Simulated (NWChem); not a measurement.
**CH3BF3Ge+ (SMILES [CH3][Ge+]([F])[B](F)F): Slater/x2c-SVPall (ZORA)**

Aim: a single-point energy of CH3BF3Ge+. 

The results are computed with NWChem 7.3.0.

### Step 1. The structure to begin with

The species is CH3BF3Ge+ (9 atoms), typed as a singlet with charge +1. As SMILES, `[CH3][Ge+]([F])[B](F)F`. The shape comes from GFN2-xTB, which is rough for such elements, and wasn't checked as a minimum.

Bond lengths: C1–Ge2 2.003 Å, Ge2–F3 1.729 Å, Ge2–B4 2.228 Å, B4–F5 1.274 Å, B4–F6 1.276 Å, C1–H7 1.092 Å, C1–H8 1.097 Å, C1–H9 1.097 Å. Some angles: C1–Ge2–F3 103.8°, C1–Ge2–B4 154.9°, F3–Ge2–B4 101.3°, Ge2–B4–F5 115.3°, Ge2–B4–F6 119.5°, F5–B4–F6 125.2°, Ge2–C1–H7 111.8°, Ge2–C1–H8 107.1°, Ge2–C1–H9 107.2°, H7–C1–H8 110.9°.

### Step 2. A single-point energy at Slater/x2c-SVPall (ZORA)

File ch3bf3ge.nw:

```
start ch3bf3ge
title "CH3BF3Ge"
memory total 2900 mb
charge 1

geometry units atomic noautosym nocenter noautoz
   C   -3.45360677  -0.43960699  -0.03730319
   Ge   0.24186605   0.38240498  -0.00111494
   F    0.31220165   3.64947689  -0.03805908
   B    4.35228493  -0.53048392   0.05514221
   F    5.82799096   1.36948452   0.16453845
   F    5.05802205  -2.83570413  -0.02403732
   H   -3.78566945  -2.47353811  -0.14172946
   H   -4.27820767   0.53033274  -1.67267218
   H   -4.27488175   0.34761512   1.69521661
end

basis spherical bse
   * library x2c-SVPall
end

relativistic
   zora on
end

dft
   xc slater
   grid fine
   convergence energy 1e-08
   direct
   maxiter 200
   mulliken
   noprint "final vectors analysis"
end

task dft energy
```

On the command line:

```bash
$ nwchem ch3bf3ge.nw > ch3bf3ge.out
```

Standard output:

```text
Northwest Computational Chemistry Package (NWChem) 7.3.0
             --------------------------------------------------------

           Job information
           ---------------

    nwchem branch   = 7.3.0
    use scalapack   = T
    input           = ch3bf3ge.nw
    prefix          = ch3bf3ge.
    data base       = ./ch3bf3ge.db
    status          = startup
    nproc           =        1

           Memory information
           ------------------

    heap     =     95027194 doubles =      725.0 Mbytes
    stack    =     95027199 doubles =      725.0 Mbytes
    global   =    190054400 doubles =     1450.0 Mbytes (distinct from heap & stack)
    total    =    380108793 doubles =     2900.0 Mbytes
    verify   = yes
    hardfail = no

           Directory information
           ---------------------

  0 permanent = .
  0 scratch   = .

                                NWChem Input Module
                                -------------------

                                     CH3BF3Ge
                                     --------

                             Geometry "geometry" -> ""
                             -------------------------

 Output coordinates in a.u. (scale by  1.000000000 to convert to a.u.)

[... 107 lines left out ...]
  convergence criterion.
[... 18 lines left out ...]
          Convergence on energy requested:  1.00D-08
[... 1 line left out ...]
          Convergence on gradient requested:  5.00D-04
[... 21 lines left out ...]
          Convergence Information
[... 2 lines left out ...]
          total energy or number of iterations.
[... 29 lines left out ...]
 dft_zora_read: failed to open./ch3bf3ge.zora_sf
[... 24 lines left out ...]
 Total energy =   -2409.233841
[... 1 line left out ...]
 2-e energy   =    1352.468250
[... 37 lines left out ...]
         Total DFT energy =    -2461.085799977686
[... 1 line left out ...]
           Coulomb energy =     1494.093698100470
[... 1 line left out ...]
 Nuclear repulsion energy =      431.116058502685
[... 14 lines left out ...]
    2 Ge  32    31.40   2.00  2.00  1.99  1.37  0.24  6.00  5.97  1.07  0.57  8.00  1.88  0.30
    3 F    9     9.20   1.99  1.12  0.83  3.27  1.99  0.00
[... 5 lines of this table left out ...]
    9 H    1     0.82   0.66  0.13  0.02

     -------------------------------------------
      Total Density - Lowdin Population Analysis
     -------------------------------------------

    Atom       Charge   Shell Charges
 -----------   ------   -------------------------------------------------------
    1 C    6     6.16   1.96  0.59  0.34  1.84  1.40  0.04
    2 Ge  32    31.29   2.00  2.00  1.95  0.92  0.42  5.99  5.79  1.14  0.72  7.72  2.11  0.53
    3 F    9     9.06   1.98  1.02  0.78  3.14  2.15  0.01
[... 5 lines of this table left out ...]
    9 H    1     0.89   0.58  0.24  0.07

 center of mass
 --------------
 x =   1.43144050 y =   0.36331901 z =   0.01212577

 moments of inertia (a.u.)
 ------------------
         449.832513597171         175.550550902475         -17.575713273412
         175.550550902475        1225.214307274773          -2.142122647637
         -17.575713273412          -2.142122647637        1662.414334816871

     Multipole analysis of the density
     ---------------------------------

     L   x y z        total         alpha         beta         nuclear
     -   - - -        -----         -----         ----         -------
     0   0 0 0      1.000000    -36.000000    -36.000000     73.000000

     1   1 0 0      0.188444    -48.518113    -48.518113     97.224671
[... 8 lines of this table left out ...]
     2   0 0 2    -27.441210    -16.709187    -16.709187      5.977164

 Task  times  cpu:       50.5s     wall:       50.5s
 Total times  cpu:       50.6s     wall:       50.6s
```

Wall time 52 s (1 thread of AMD EPYC 7R43 (Zen 3), shared host); peak memory 0.11 GiB.

### Step 3. Results

At Slater/x2c-SVPall (ZORA):

```
    quantity           value
total energy  -2461.08580 Eh
```
